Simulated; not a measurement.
# 12 CO in a periodic box: molecular dynamics, part 2 of 2

The plan is to see how the packed molecules move, order and perhaps react. The start is relaxed first. Runs: 300 steps of 1 fs under a Langevin thermostat at 500 K; 400 steps of 1 fs under a Langevin thermostat at 500 K. The molecules were packed at random to 0.802 g/cm³.

DFT PBE+D3(BJ), plane waves, PAW, scalar-relativistic, no spin polarisation. The steps go on from the part before.

## 7. Frames from the trajectory

Extended XYZ, with forces in eV/Å:

```xyz
24
Lattice="8.862 0.000 0.000 0.000 8.862 0.000 0.000 0.000 8.862" Properties=species:S:1:pos:R:3:forces:R:3 pbc="T T T" time_fs=75.0 T=452 dE=0.4533
O     5.305    1.280    7.928    0.256    1.386   -0.952
C     5.491    2.211    7.276   -0.246   -1.386    0.943
O     7.444    8.498    5.105   -0.059   -0.036    0.004
C     8.259    9.285    5.053    0.026    0.029    0.010
O     8.111    4.397    1.935    0.032    0.081    0.049
C     7.373    3.663    1.486   -0.076   -0.020   -0.076
O     7.572    5.556    7.063   -0.543   -0.286   -0.107
C     8.553    6.064    7.295    0.492    0.235    0.076
O     3.140    0.679    5.290   -0.623   -1.663   -0.121
C     2.666   -0.358    5.145    0.603    1.433    0.216
O     1.648    2.849    6.470   -0.138    0.537   -0.951
C     1.514    3.320    5.434    0.042   -0.386    1.005
O     0.607    1.250    2.083    1.254    0.765    0.034
C     1.618    1.791    2.030   -1.313   -0.748   -0.024
O     2.600    7.279    8.767    1.224   -0.523   -0.393
C     1.682    7.869    9.029   -1.171    0.763    0.287
O     5.107    1.946    3.280    1.663   -1.094   -0.363
C     4.216    2.587    3.498   -1.558    1.213    0.375
O     3.978    5.465    4.095   -0.351    1.141   -1.665
C     3.749    6.063    3.135    0.326   -1.014    1.754
O     3.667    4.441    0.002   -0.028   -0.043    0.032
C     2.651    4.626    0.475    0.053   -0.250   -0.010
O     6.335    8.680    2.039    0.874    1.444    0.919
C     5.883    7.814    1.495   -0.738   -1.578   -1.041
24
Lattice="8.862 0.000 0.000 0.000 8.862 0.000 0.000 0.000 8.862" Properties=species:S:1:pos:R:3:forces:R:3 pbc="T T T" time_fs=150.0 T=620 dE=0.7303
O     5.284    1.598    7.945   -0.142   -0.270    0.254
C     5.605    2.380    7.194    0.112    0.265   -0.286
O     7.107    8.699    5.161    1.234    1.384   -0.123
C     7.860    9.570    5.095   -1.309   -1.419    0.099
O     8.236    4.209    1.957   -1.395   -1.743   -0.981
C     7.595    3.371    1.480    1.286    1.895    0.985
O     7.448    5.438    7.225   -2.621   -0.935   -0.477
C     8.479    5.806    7.420    2.517    0.948    0.440
O     3.020    0.307    5.170    2.232    0.937    0.894
C     2.052   -0.105    4.805   -2.215   -1.069   -0.838
O     1.126    2.879    6.753    0.084    0.624   -3.204
C     1.153    3.102    5.606   -0.051   -0.571    3.199
O     0.805    1.237    1.936    2.129    1.158   -2.006
C     1.591    1.615    1.162   -2.091   -1.202    2.156
O     2.477    6.845    8.634    0.048    0.273   -0.072
C     1.866    7.726    9.003    0.042   -0.156   -0.105
O     4.790    1.854    3.278    1.750   -3.304   -0.894
C     4.293    2.806    3.537   -1.751    3.268    0.897
O     4.346    6.013    3.901   -0.467   -0.054   -1.253
C     3.931    5.893    2.837    0.486    0.298    1.457
O     3.650    4.249    0.277   -2.486   -0.327    0.499
C     2.522    4.200    0.550    2.553    0.105   -0.611
O     6.671    9.098    1.641    0.892    0.945    0.232
C     5.970    8.245    1.440   -0.838   -1.053   -0.262
24
Lattice="8.862 0.000 0.000 0.000 8.862 0.000 0.000 0.000 8.862" Properties=species:S:1:pos:R:3:forces:R:3 pbc="T T T" time_fs=225.0 T=489 dE=0.6416
O     5.048    1.881    7.947    0.229    0.910   -1.925
C     5.158    2.445    6.947   -0.173   -0.975    1.751
O     6.835    8.651    5.430   -1.519   -2.009    0.098
C     7.514    9.534    5.388    1.499    1.928   -0.136
O     8.366    3.847    2.355    2.911    1.037    1.811
C     7.456    3.541    1.807   -2.975   -0.917   -1.783
O     7.540    5.324    7.377   -0.651   -0.105    0.165
C     8.620    5.535    7.121    0.492    0.427   -0.114
O     2.459    0.413    5.250   -1.514   -1.700   -1.334
C     1.773   -0.337    4.691    1.557    1.659    1.299
O     0.638    2.919    7.035    0.782   -0.050   -2.494
C     0.941    2.989    5.916   -0.622   -0.175    2.483
O     0.815    1.149    2.095    0.899   -0.504   -1.355
C     1.431    0.852    1.170   -0.907    0.447    1.385
O     2.894    6.664    8.559   -0.301    0.701   -0.469
C     2.457    7.526    7.948    0.350   -0.753    0.467
O     4.791    1.710    3.429   -0.343    1.384    0.388
C     4.537    2.798    3.698    0.333   -1.385   -0.331
O     4.745    6.404    4.054   -1.627   -0.665   -2.783
C     4.170    6.160    3.067    1.627    0.693    2.820
O     3.612    3.443    0.757   -0.829    0.480    0.360
C     2.618    3.887    1.106    0.714   -0.305   -0.309
O     6.676    9.359    1.084    2.207    2.079   -0.625
C     5.912    8.587    1.313   -2.139   -2.200    0.631
24
Lattice="8.862 0.000 0.000 0.000 8.862 0.000 0.000 0.000 8.862" Properties=species:S:1:pos:R:3:forces:R:3 pbc="T T T" time_fs=300.0 T=538 dE=0.7470
O     4.985    2.006    7.780    0.293   -0.461    0.324
C     4.525    2.654    6.980   -0.301    0.468   -0.684
O     6.642    8.720    5.738   -0.173   -0.191    0.114
C     7.356    9.499    5.329    0.061    0.205   -0.102
O     8.786    3.815    2.407    3.727   -1.541    0.681
C     7.779    4.233    2.251   -3.864    1.625   -0.613
O     7.171    5.411    6.991   -3.845   -0.289   -2.333
C     8.108    5.476    7.563    3.730    0.455    2.378
O     1.737    0.214    5.275   -0.422   -0.750   -0.530
C     1.185   -0.658    4.783    0.526    0.768    0.442
O     0.719    2.900    7.191    0.170   -0.019   -0.210
C     1.223    3.394    6.299   -0.093   -0.131    0.152
O     1.041    1.187    2.151   -0.091    0.144    0.296
C     1.343    0.534    1.278    0.085   -0.205   -0.298
O     2.882    6.630    8.531    0.500   -1.226    1.111
C     2.579    7.433    7.810   -0.421    1.167   -1.066
O     5.035    2.083    3.268   -1.601    1.980    0.469
C     4.306    2.967    3.456    1.672   -2.150   -0.134
O     4.794    7.040    3.520   -0.751   -1.127   -0.165
C     4.164    6.132    3.213    0.677    1.156    0.310
O     3.728    3.608    0.817    0.620   -0.048   -0.132
C     2.644    3.872    0.985   -0.722    0.234    0.016
O     6.279    9.483    0.805    1.229    1.791   -0.678
C     5.776    8.573    1.209   -1.004   -1.856    0.652
```

Reading of run 1. Against a set 500 K the second half averages 528 K with a spread of 71 K (in equilibrium 24 atoms would scatter by about 83 K, over a far longer run). Over the second half O atoms stand 1.0 Å (root mean square) from where they began, and the farthest move is 2.1 Å.

## 8. Run 2

400 steps of 1 fs under a Langevin thermostat at 500 K, starting from the last frame of an earlier run, with new velocities.

input.yaml

```yaml
crystal:
  lattice:
    - [8.862095, 0.0, 0.0]
    - [0.0, 8.862095, 0.0]
    - [0.0, 0.0, 8.862095]
  atoms:
    - { symbol: O, position: [0.56250876, 0.22638517, 0.87786562] }
    - { symbol: C, position: [0.51056142, 0.29943092, 0.7875944] }
    - { symbol: O, position: [0.74947431, 0.98401018, 0.64743584] }
    - { symbol: C, position: [0.83002566, 1.07189916, 0.60132832] }
    - { symbol: O, position: [0.99141441, 0.43046903, 0.27157795] }
    - { symbol: C, position: [0.87779058, 0.47766568, 0.25400599] }
    - { symbol: O, position: [0.80915371, 0.6105747, 0.78885769] }
    - { symbol: C, position: [0.91496393, 0.61795034, 0.85343992] }
    - { symbol: O, position: [0.19599616, 0.02420447, 0.59524204] }
    - { symbol: C, position: [0.13370625, -0.07421443, 0.53972059] }
    - { symbol: O, position: [0.0811452, 0.32719561, 0.81138932] }
    - { symbol: C, position: [0.13805071, 0.38303188, 0.71073045] }
    - { symbol: O, position: [0.11742907, 0.13394019, 0.24270071] }
    - { symbol: C, position: [0.1514844, 0.06023161, 0.14422214] }
    - { symbol: O, position: [0.32515941, 0.74818395, 0.9626906] }
    - { symbol: C, position: [0.2910338, 0.83877006, 0.8813289] }
    - { symbol: O, position: [0.56816493, 0.235, 0.36872127] }
    - { symbol: C, position: [0.48584313, 0.33481531, 0.39002415] }
    - { symbol: O, position: [0.54094654, 0.79445153, 0.39719297] }
    - { symbol: C, position: [0.46985007, 0.69196342, 0.36251144] }
    - { symbol: O, position: [0.42072562, 0.40718247, 0.09215368] }
    - { symbol: C, position: [0.29830781, 0.43694524, 0.11117482] }
    - { symbol: O, position: [0.7084928, 1.0700454, 0.09081272] }
    - { symbol: C, position: [0.65170362, 0.96737108, 0.13641773] }
basis:
  ecutwfc: 420.0
kpoints:
  mp_grid: { grid: [1, 1, 1] }
hamiltonian:
  xc: pbe
  dispersion: d3bj
scf:
  occupations: { method: fermi_dirac, width: 0.05 }
  lower_state_search: "off"
md:
  timestep: 1
  n_steps: 400
  ensemble: nvt_langevin
  temperature: 500.0
  initial_velocities: maxwell_boltzmann
  seed: 613037
  friction: 0.05
```

Launch:

```bash
$ dft run input.yaml --threads 1 --pin off --max-ram 3072MiB --backend cpu --events-out ev --progress --plain --runs-dir out
```

What it wrote (excerpt; [...] marks lines left out):

```text
Warning: md: disabling space-group detection — thermal motion breaks the input geometry's symmetry, so no spatial operation reduces the k-mesh or symmetrises the density; time reversal is kept, so that k and −k are solved as one point where they differ and the mesh holds both, and exact [...]
Warning: RAYON_NUM_THREADS=1 ignored (pool sized by the plan → 1); use --threads N
[...]
Pseudopotentials: kind: paw
Pseudopotential: O, paw, valence charge 6, recommended cutoff 420 eV (normal), O.paw
Pseudopotential: C, paw, valence charge 4, recommended cutoff 420 eV (normal), C.paw
Functional definition: PBE
[...]
Crystal: 24 atoms, lattice volume = 696.000 Å³
Basis set: ecut = 420 eV, 13613 PW (Γ), exchange–correlation on 120×120×120 points (8 copies of the dense FFT grid, shifted against one another)
Bands: 84, of which v1, the nominal top of the filled ones, is band 60 counted from 1 (59 counted from 0)
Symmetry: 1 space group operations
k-points: 1
[...]
SCF iter   1: F=—  HF=-9799.768518 eV  |F-HF|=—  |Δ(HF+E_count)|=         —  Δρ=7.09e-3  dr2=2.48e-1  ethr=1.77e-3  ⟨swp⟩=9.0  Hψ=374  notcnv=0
[...]
md step     0: t =     0.00 fs  T =   479.2 K  F+E_penalty+E_count = -9799.76495107 eV  E_kin = 1.486490 eV  (11 SCF iters)
[...]
md step     4: t =     4.00 fs  T =   447.0 K  F+E_penalty+E_count = -9799.43200990 eV  E_kin = 1.386633 eV  (9 SCF iters)
md step     5: t =     5.00 fs  T =   540.8 K  F+E_penalty+E_count = -9799.58132284 eV  E_kin = 1.677763 eV  (7 SCF iters)
```

## 9. More of the same log: dynamics from the last frame of the run before

Output, continued (excerpt; [...] marks lines left out):

```text
md step     6: t =     6.00 fs  T =   573.8 K  F+E_penalty+E_count = -9799.74313035 eV  E_kin = 1.780022 eV  (7 SCF iters)
[...]
md step    22: t =    22.00 fs  T =   623.1 K  F+E_penalty+E_count = -9799.60594783 eV  E_kin = 1.933091 eV  (8 SCF iters)
[...]
md step    38: t =    38.00 fs  T =   475.2 K  F+E_penalty+E_count = -9799.55222256 eV  E_kin = 1.474068 eV  (8 SCF iters)
[...]
md step    54: t =    54.00 fs  T =   386.5 K  F+E_penalty+E_count = -9799.59979315 eV  E_kin = 1.198997 eV  (8 SCF iters)
[...]
md step    68: t =    68.00 fs  T =   527.0 K  F+E_penalty+E_count = -9799.64282595 eV  E_kin = 1.635003 eV  (7 SCF iters)
[...]
md step   400: t =   400.00 fs  T =   516.7 K  F+E_penalty+E_count = -9799.74466263 eV  E_kin = 1.602808 eV  (9 SCF iters)
SCF converged after 9 iterations
Free energy (F): -9799.744663 eV
[...]
E sigma→0 (E₀):  -9799.744663 eV
Fermi energy:    -2.185502 eV
[...]
--- Forces (eV/Å), atoms counted from 1 ---
  atom   1  O      0.39981801     2.64276267    -2.17760268
  atom   2  C     -0.36724317    -2.42337201     2.36808615
  atom   3  O      0.82783820    -0.64451028    -0.45981767
  atom   4  C     -0.83025581     0.70232443     0.27331518
  atom   5  O      1.73842088     1.57905903     0.70620502
  atom   6  C     -2.16891894    -1.19177951    -0.52414815
  atom   7  O     -2.20261823    -1.33865827    -1.20283482
  atom   8  C      2.10807252     1.02743297     1.40247531
[...]
--- MD trajectory: 400 steps, t = 0.0 → 400.0 fs ---
  final state: T = 516.7 K   F+E_penalty+E_count = -9799.74466263 eV   E_kin = 1.602808 eV
```

Wall time 17 min (1 thread of AMD EPYC 7B13 (Zen 3), shared host); peak memory 0.66 GiB.

## 10. The trajectory

One step in 29; energies are changes from step 0; msd is the mean square displacement from the start, the centre of mass held:

```csv
time (fs),T (K),potential energy change (meV/atom),msd C (Å²),msd O (Å²)
0.0,479,0.0,0.000,0.000
29.0,561,11.2,0.063,0.028
58.0,499,-1.9,0.149,0.087
87.0,654,-3.4,0.232,0.149
116.0,517,-2.6,0.323,0.197
145.0,591,4.8,0.474,0.253
174.0,396,3.0,0.620,0.275
203.0,415,-6.2,0.609,0.316
232.0,633,4.2,0.690,0.359
261.0,437,0.4,0.734,0.396
290.0,510,0.3,0.719,0.482
319.0,489,4.3,0.780,0.491
348.0,529,4.9,0.831,0.535
377.0,490,6.5,0.863,0.504
400.0,517,0.8,0.890,0.527
```

time (fs), T (K) and a bar:
```
      0.0        479 #######
     17.0        752 ##############################
     35.0        536 ############
     52.0        400 
     70.0        488 ########
     87.0        654 ######################
    104.0        484 #######
    122.0        568 ##############
    139.0        552 #############
    157.0        517 ##########
    174.0        396 
    191.0        422 ##
    209.0        412 #
    226.0        572 ###############
    243.0        495 ########
    261.0        437 ####
    278.0        506 #########
    296.0        476 #######
    313.0        461 ######
    330.0        714 ###########################
    348.0        529 ###########
    365.0        625 ###################
    383.0        542 ############
    400.0        517 ##########
```

Pair distribution over the second half of the run:

```csv
r (Å),g O–O,g O–C,g C–C
0.68,0.00,0.00,0.00
0.84,0.00,0.00,0.00
1.00,0.00,2.66,0.00
1.16,0.00,19.48,0.00
1.32,0.00,0.00,0.00
1.48,0.00,0.00,0.00
1.64,0.00,0.00,0.00
1.80,0.00,0.00,0.00
1.96,0.00,0.00,0.00
2.12,0.00,0.00,0.00
2.28,0.00,0.00,0.00
2.44,0.00,0.00,0.00
2.60,0.25,0.10,0.16
2.76,0.31,0.36,0.37
2.92,0.85,0.68,0.74
3.08,1.32,0.89,1.03
3.24,1.38,1.00,0.84
3.40,1.35,0.98,0.67
3.56,1.55,1.47,1.21
3.72,1.30,1.68,1.19
3.88,1.01,1.40,1.21
4.04,1.16,1.11,1.56
4.20,0.84,1.21,1.36
4.36,1.03,1.17,1.24
```

First peaks of g(r) (not always the tallest), and, where a minimum follows, the mean number of second-named atoms round a first-named one up to the next minimum:

```csv
pair,peak (Å),height,minimum (Å),neighbours
O–O,3.16,1.4,-,-
O–C,1.16,19.5,1.32,1.0
C–C,4.04,1.6,-,-
```

## 11. Frames from the trajectory

Extended XYZ, with forces in eV/Å:

```xyz
24
Lattice="8.862 0.000 0.000 0.000 8.862 0.000 0.000 0.000 8.862" Properties=species:S:1:pos:R:3:forces:R:3 pbc="T T T" time_fs=100.0 T=452 dE=0.0141
O     5.038    2.078    7.442   -1.183    2.200   -1.233
C     4.546    3.013    6.957    1.174   -2.193    1.015
O     6.536    8.571    6.060    0.043    0.450   -0.440
C     6.736    9.398    5.300   -0.140   -0.535    0.484
O     9.033    4.129    2.405   -1.253    0.226   -0.073
C     7.919    4.361    2.281    1.132   -0.171    0.094
O     7.347    5.076    7.302   -0.871   -1.081   -0.101
C     7.979    6.000    7.389    0.790    1.173    0.133
O     1.114    0.684    5.010    0.636    0.695    0.477
C     0.605   -0.211    4.558   -0.461   -0.984   -0.418
O     0.751    3.147    7.266    0.021   -0.135    0.434
C     0.929    3.197    6.149    0.056    0.250   -0.365
O     1.153    1.271    2.026    0.674    2.141    1.783
C     0.906    0.464    1.303   -0.604   -2.132   -1.972
O     3.037    6.551    8.327   -0.101    1.090   -0.834
C     2.959    7.459    7.632    0.089   -1.023    0.788
O     5.354    2.554    3.226   -5.350    0.347    2.018
C     4.235    2.647    3.644    5.377   -0.529   -1.903
O     4.557    6.932    3.631    0.186   -0.840    0.031
C     4.804    5.816    3.642   -0.210    0.946    0.018
O     3.850    3.763    0.684   -1.207    0.581    1.102
C     3.049    4.148    1.415    1.174   -0.450   -1.065
O     6.617    9.576    0.675   -0.636   -0.962    0.404
C     5.984    8.682    1.010    0.664    0.935   -0.378
24
Lattice="8.862 0.000 0.000 0.000 8.862 0.000 0.000 0.000 8.862" Properties=species:S:1:pos:R:3:forces:R:3 pbc="T T T" time_fs=200.0 T=397 dE=0.1020
O     4.413    2.072    7.074    0.406    2.786    0.134
C     4.588    3.220    7.106   -0.361   -2.746   -0.253
O     6.412    8.862    6.401   -1.107   -1.222    2.953
C     6.784    9.253    5.434    1.030    1.197   -2.896
O     9.252    4.236    2.366    1.092    0.480    0.630
C     8.292    3.905    1.888   -1.242   -0.394   -0.603
O     7.657    5.107    7.492   -0.260   -1.809    0.014
C     7.772    6.220    7.479    0.239    1.825    0.009
O     1.285    0.709    5.234   -0.263   -0.485   -0.291
C     0.610    0.012    4.635    0.432    0.169    0.225
O     0.912    3.010    7.645   -0.960   -0.268    2.642
C     1.305    3.072    6.605    0.968    0.468   -2.535
O     1.203    1.310    1.724    0.030   -0.252   -0.097
C     1.188    0.202    1.469    0.009    0.191    0.003
O     3.069    6.822    8.209   -1.893   -1.671    3.691
C     3.538    7.231    7.301    1.887    1.645   -3.686
O     5.397    2.298    3.433   -0.254   -0.068    0.126
C     4.326    1.958    3.615    0.300   -0.031    0.004
O     4.515    6.881    3.775   -0.135    0.283    0.200
C     4.812    5.997    3.133    0.232   -0.156   -0.111
O     3.867    3.701    0.925    3.106   -1.279   -5.876
C     3.360    3.905    1.864   -3.271    1.357    5.765
O     6.403    9.639    0.870    0.059    0.523   -0.143
C     6.309    8.536    1.099   -0.043   -0.541    0.098
24
Lattice="8.862 0.000 0.000 0.000 8.862 0.000 0.000 0.000 8.862" Properties=species:S:1:pos:R:3:forces:R:3 pbc="T T T" time_fs=300.0 T=480 dE=0.0978
O     4.102    2.293    7.141   -1.144   -1.600    0.312
C     4.813    3.133    6.944    1.367    1.550   -0.463
O     6.096    8.983    6.460   -0.908    0.215    1.385
C     6.661    8.871    5.498    1.012   -0.344   -1.290
O     9.370    4.163    2.352   -2.090   -1.042   -0.796
C     8.415    3.635    1.965    1.951    1.155    0.833
O     7.431    5.652    7.312    0.674    3.522    1.179
C     7.638    6.746    7.681   -0.566   -3.661   -1.078
O     1.072    0.679    4.991    0.160   -1.261   -0.982
C     1.216   -0.237    4.313   -0.154    1.097    0.982
O     1.059    2.538    7.275    0.189    0.371   -0.380
C     1.539    3.123    6.422   -0.434   -0.155    0.471
O     1.349    1.317    1.476    0.000   -0.616   -0.088
C     1.234    0.186    1.381    0.053    0.539   -0.101
O     3.225    6.715    8.015   -0.042    0.153   -0.139
C     2.913    7.543    7.301    0.061   -0.179    0.152
O     5.558    1.825    3.893   -0.180    0.293   -0.172
C     4.544    1.853    3.381    0.048   -0.218    0.235
O     4.979    6.859    3.838    0.929   -2.181   -1.135
C     5.412    5.913    3.324   -0.968    2.136    1.198
O     4.246    3.538    0.845   -2.119    1.154    2.884
C     3.580    3.875    1.751    2.102   -0.910   -2.878
O     6.296    9.730    0.791   -0.445   -3.219    1.565
C     6.146    8.689    1.306    0.505    3.202   -1.691
24
Lattice="8.862 0.000 0.000 0.000 8.862 0.000 0.000 0.000 8.862" Properties=species:S:1:pos:R:3:forces:R:3 pbc="T T T" time_fs=400.0 T=517 dE=0.0203
O     4.605    2.381    7.232    0.400    2.643   -2.178
C     4.741    3.268    6.483   -0.367   -2.423    2.368
O     5.974    8.859    6.618    0.828   -0.644   -0.460
C     6.854    8.303    6.142   -0.830    0.702    0.273
O     9.219    3.800    2.329    1.738    1.579    0.706
C     8.326    3.187    2.067   -2.169   -1.192   -0.524
O     7.546    5.822    7.448   -2.203   -1.339   -1.203
C     8.424    6.302    7.933    2.108    1.027    1.403
O     0.972    0.611    4.534   -0.067    0.000    0.056
C     1.397   -0.308    4.022    0.037   -0.110    0.090
O     1.282    2.642    7.161   -0.577   -0.641    1.434
C     1.641    3.077    6.191    0.463    0.714   -1.409
O     1.444    1.446    1.433   -0.615   -1.899   -0.697
C     0.927    0.460    1.133    0.854    1.526    0.383
O     3.182    6.735    8.078   -0.537    0.237   -0.232
C     2.301    7.259    7.573    0.721   -0.142    0.144
O     5.521    1.954    3.949   -1.454   -0.278   -0.076
C     4.386    1.780    3.959    1.480    0.187   -0.106
O     4.637    6.974    3.842   -0.568    0.795    0.254
C     5.273    6.069    3.628    0.559   -0.836   -0.207
O     4.119    3.805    0.895   -1.837    0.374    1.506
C     3.229    3.984    1.615    2.010   -0.279   -1.478
O     6.076    9.563    0.694    0.768    0.588   -0.536
C     5.325    8.952    1.268   -0.742   -0.589    0.489
```

On run 2: Against a set 500 K the second half averages 522 K with a spread of 87 K (in equilibrium 24 atoms would scatter by about 83 K, over a far longer run). Over the second half C atoms stand 0.9 Å (root mean square) from where they began, and the farthest move is 1.6 Å.

## 12. What came out

The summary covers parts 1 to 2.

| quantity | value |
| --- | --- |
| relaxation of the start | 10 moves, 1.676 eV lower |
| run 1: length | 300 steps of 1 fs |
| run 1: temperature, first and last step | 479 and 538 K |
| run 1: temperature, second half | mean 528 K, from 365 to 695 K |
| run 1: potential energy, second half | +31 meV/atom from this run's first step |
| run 1: mean square displacement, second half | O 1.0, C 0.675 Å² |
| run 2: length | 400 steps of 1 fs |
| run 2: temperature, first and last step | 479 and 517 K |
| run 2: temperature, second half | mean 522 K, from 341 to 770 K |
| run 2: potential energy, second half | +3 meV/atom from this run's first step |
| run 2: mean square displacement, second half | C 0.761, O 0.451 Å² |

In words: Mean temperatures of the second halves: 528 K, 522 K. In the last run: over the second half C atoms stand 0.9 Å (root mean square) from where they began, and the farthest move is 1.6 Å. 400 fs on 24 atoms is far too short and small for converged averages.
